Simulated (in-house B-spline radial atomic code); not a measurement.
# Rf³⁸⁺: ionisation energy by several methods

Aim: the ionisation energy of Rf³⁸⁺ by several methods, each as the difference of two self-consistent energies (Rf³⁸⁺ and the next ion, [Kr] 4d10 4f14 5s2 5p3).

The numbers are computed with in-house B-spline radial atomic code version 1 (non-relativistic, several functionals, spin-polarised, exact exchange averaged over the configuration; spherical all-electron atom at the radial basis limit), except any that are marked as measured or tabulated.

**1. The atom as given**

- element: rutherfordium (Z = 104)
- charge: +38
- electrons: 66
- configuration: [Kr] 4d10 4f14 5s2 5p4
- nucleus: point

Outer shells as boxes (Hund's rule):

[Kr] 4d10 4f14 5s2 5p4
```
[Kr] core
4d [↑↓][↑↓][↑↓][↑↓][↑↓]
4f [↑↓][↑↓][↑↓][↑↓][↑↓][↑↓][↑↓]
5s [↑↓]
5p [↑↓][↑ ][↑ ]
```

Where spins are not typed, each open shell is filled with up spins first.

The configuration is taken from the isoelectronic series, and need not be the lowest at this charge.

**2. TPSSh, a global hybrid**

Settings of the run:

```ini
Z = 104
electrons = 66.0
configuration = [Kr] 4d10 4f14 5s2 5p4
hamiltonian = nr
method = tpssh
spin_polarised = True
exact_exchange = averaged over the configuration
```

Command:

```sh
python run_scf.py task.json out
```

task.json lists these runs, among others, and the program works through them in turn.

Main fields of the result record, rounded:

```text
status: converged
scf [iteration, energy, orbital gradient]:
  - [1, -33637.9262925, 0.161]
  - [2, -33637.9298987, 0.00237]
  - [3, -33637.9299096, 0.00094]
  - [4, -33637.9299106, 0.000393]
  - [5, -33637.9299107, 5.58e-05]
  - [6, -33637.9299107, 1.15e-05]
  - [7, -33637.9299107, 5.41e-07]
energy [hartree]: {"total": -33637.9299107, "kinetic": 33633.749793, "nuclear": -76564.5551938, "coulomb": 9771.61290352, "exact_exchange": -47.5785533244, "xc": -431.158860063}
orbitals [hartree, bohr; first row names the columns]:
  - ["name", "occ", "eps", "<r>", "<r^2>", "<1/r>", "r_max", "density_at_nucleus", "spin_orbit_zeta"]
  - ["1s up", 1.0, -4814.4404, 0.014525, 0.00028176, 103.45, 0.0096498, 354360.0, "-"]
  - ["1s down", 1.0, -4814.4064, 0.014525, 0.00028176, 103.45, 0.0096498, 354360.0, "-"]
  - ["2s up", 1.0, -895.28777, 0.060497, 0.0042844, 24.669, 0.052013, 40242.0, "-"]
  - ["2s down", 1.0, -895.27363, 0.060496, 0.0042843, 24.669, 0.052013, 40242.0, "-"]
  - ["2p up", 3.0, -870.97132, 0.050952, 0.0031367, 24.714, 0.040206, "-", 111.88]
  - ["2p down", 3.0, -870.94374, 0.050953, 0.0031367, 24.713, 0.040207, "-", 111.87]
  - ["3s up", 1.0, -268.86032, 0.1489, 0.025232, 9.8468, 0.13933, 9576.1, "-"]
  - ["3s down", 1.0, -268.84095, 0.1489, 0.025231, 9.8466, 0.13933, 9575.1, "-"]
  - ["3p up", 3.0, -256.71703, 0.14078, 0.022878, 9.8149, 0.13021, "-", 26.066]
  - ["3p down", 3.0, -256.6896, 0.14078, 0.022878, 9.8143, 0.13022, "-", 26.062]
  - ["3d up", 5.0, -234.18099, 0.12136, 0.017099, 9.7763, 0.10097, "-", 4.4527]
  - ["3d down", 5.0, -234.15712, 0.12136, 0.017099, 9.7762, 0.10097, "-", 4.4526]
  - ["4s up", 1.0, -104.23893, 0.30747, 0.10611, 4.6298, 0.29719, 2778.0, "-"]
  - ["4s down", 1.0, -104.20282, 0.30741, 0.10605, 4.6296, 0.29724, 2776.8, "-"]
  - ["4p up", 3.0, -98.352205, 0.30457, 0.10482, 4.5634, 0.29271, "-", 7.3509]
  - ["4p down", 3.0, -98.308483, 0.30454, 0.10478, 4.5628, 0.29278, "-", 7.3468]
  - ["4d up", 5.0, -87.381816, 0.29574, 0.10001, 4.4387, 0.27831, "-", 1.1741]
  - ["4d down", 5.0, -87.341232, 0.29563, 0.099916, 4.4397, 0.27835, "-", 1.1746]
  - ["4f up", 7.0, -72.147076, 0.27327, 0.085589, 4.2594, 0.22925, "-", 0.27324]
  - ["4f down", 7.0, -72.109467, 0.2731, 0.08546, 4.2611, 0.22921, "-", 0.27348]
  - ["5s up", 1.0, -53.247116, 0.56187, 0.35091, 2.4783, 0.56353, 974.07, "-"]
  - ["5s down", 1.0, -52.955644, 0.56185, 0.35099, 2.4796, 0.56311, 975.7, "-"]
  - ["5p up", 3.0, -50.507108, 0.5686, 0.36056, 2.4246, 0.56933, "-", 2.5425]
  - ["5p down", 1.0, -50.25864, 0.56859, 0.36069, 2.4263, 0.56895, "-", 2.5494]
sum_r [bohr^k]: {"-1": 736.1976, "1": 15.43358, "2": 5.568913}
density_at_nucleus [bohr^-3]: 815859.3
spin_density_at_nucleus [bohr^-3]: -0.63667
mass_velocity [hartree]: -10168.4
darwin [hartree]: 7097.398
ionisation_energy [hartree]: 50.8713946
```

It took 0.5 s on 1 thread, shared host.

The run also solves the next ion with the same method; the record keeps the difference, ionisation_energy. Meta-GGA runs start from a PBE run whose iterations are not counted.

**3. B3LYP, a global hybrid**

Settings: those of step 2 with these lines changed.

```diff
@@ -4,3 +4,3 @@
 hamiltonian = nr
-method = tpssh
+method = b3lyp
 spin_polarised = True
```

Result record:

```text
status: converged
iterations: 9
energy [hartree]: {"total": -33639.3013775, "kinetic": 33634.9037875, "nuclear": -76566.5219898, "coulomb": 9772.36649567, "exact_exchange": -95.1602494351, "xc": -384.889421409}
orbitals [hartree, bohr; first row names the columns]:
  - ["name", "occ", "eps", "<r>"]
  - ["1s up", 1.0, -4815.3862, 0.014528]
  - ["1s down", 1.0, -4815.3483, 0.014528]
  - ["2s up", 1.0, -896.32263, 0.060504]
  - ["2s down", 1.0, -896.30303, 0.060504]
  - ["2p up", 3.0, -872.0968, 0.050952]
  - ["2p down", 3.0, -872.06405, 0.050953]
  - ["3s up", 1.0, -269.40671, 0.14892]
  - ["3s down", 1.0, -269.38179, 0.14892]
  - ["3p up", 3.0, -257.27367, 0.14078]
  - ["3p down", 3.0, -257.24012, 0.14079]
  - ["3d up", 5.0, -234.69569, 0.12136]
  - ["3d down", 5.0, -234.6705, 0.12136]
  - ["4s up", 1.0, -104.4586, 0.30751]
  - ["4s down", 1.0, -104.40808, 0.30742]
  - ["4p up", 3.0, -98.578255, 0.30454]
  - ["4p down", 3.0, -98.51908, 0.30454]
  - ["4d up", 5.0, -87.592618, 0.29569]
  - ["4d down", 5.0, -87.545875, 0.29557]
  - ["4f up", 7.0, -72.323848, 0.27322]
  - ["4f down", 7.0, -72.285485, 0.27305]
  - ["5s up", 1.0, -53.343453, 0.56194]
  - ["5s down", 1.0, -53.033799, 0.56197]
  - ["5p up", 3.0, -50.57974, 0.56869]
  - ["5p down", 1.0, -50.348455, 0.56861]
sum_r [bohr^k]: {"-1": 736.2166, "1": 15.43286, "2": 5.569032}
ionisation_energy [hartree]: 50.9090185
```

It took 0.41 s on 1 thread, shared host.

**4. ωB97X, a range-separated hybrid**

Settings: those of step 3 with these lines changed.

```diff
@@ -4,3 +4,3 @@
 hamiltonian = nr
-method = b3lyp
+method = wb97x
 spin_polarised = True
```

Result record:

```text
status: converged
iterations: 9
energy [hartree]: {"total": -33640.1566629, "kinetic": 33635.9967561, "nuclear": -76568.4160219, "coulomb": 9773.09000807, "exact_exchange": -84.2904634212, "xc": -396.536941685}
orbitals [hartree, bohr; first row names the columns]:
  - ["name", "occ", "eps", "<r>"]
  - ["1s up", 1.0, -4814.3724, 0.014527]
  - ["1s down", 1.0, -4814.3371, 0.014527]
  - ["2s up", 1.0, -895.95206, 0.060504]
  - ["2s down", 1.0, -895.93346, 0.060503]
  - ["2p up", 3.0, -871.71314, 0.050953]
  - ["2p down", 3.0, -871.68128, 0.050954]
  - ["3s up", 1.0, -269.29025, 0.14893]
  - ["3s down", 1.0, -269.26671, 0.14893]
  - ["3p up", 3.0, -257.164, 0.14079]
  - ["3p down", 3.0, -257.1325, 0.14079]
  - ["3d up", 5.0, -234.62464, 0.12135]
  - ["3d down", 5.0, -234.5999, 0.12135]
  - ["4s up", 1.0, -104.46087, 0.30752]
  - ["4s down", 1.0, -104.41851, 0.30744]
  - ["4p up", 3.0, -98.590043, 0.30455]
  - ["4p down", 3.0, -98.540119, 0.30454]
  - ["4d up", 5.0, -87.632345, 0.29567]
  - ["4d down", 5.0, -87.591546, 0.29555]
  - ["4f up", 7.0, -72.39574, 0.27318]
  - ["4f down", 7.0, -72.360851, 0.27303]
  - ["5s up", 1.0, -53.429697, 0.56142]
  - ["5s down", 1.0, -53.146367, 0.56151]
  - ["5p up", 3.0, -50.676476, 0.56792]
  - ["5p down", 1.0, -50.45903, 0.56796]
sum_r [bohr^k]: {"-1": 736.2348, "1": 15.4283, "2": 5.562727}
ionisation_energy [hartree]: 50.9094139
```

It took 1.2 s on 1 thread, shared host.

**5. Results**

| method | rung | total energy (hartree) | ΔSCF (eV) | −ε highest (eV) |
| --- | --- | --- | --- | --- |
| TPSSh | global hybrid | -33637.9299 | 1384.28 | 1367.61 (5p down) |
| B3LYP | global hybrid | -33639.3014 | 1385.30 | 1370.05 (5p down) |
| ωB97X | range-separated hybrid | -33640.1567 | 1385.32 | 1373.06 (5p down) |

**Reading.** For the ionisation energy the methods span 1.03 eV, from TPSSh (1384.28 eV) to ωB97X (1385.32 eV), which is 0.075 % of the mean. No tabulated value is at hand. Relativistic terms that a run leaves out are large in so heavy an atom.

Cost against accuracy (CPU time on one thread of a shared host; * marks runs that also wrote radial tables):

| method | CPU time |
| --- | --- |
| B3LYP | 0.4 s |
| TPSSh | 0.5 s |
| ωB97X | 1.2 s |
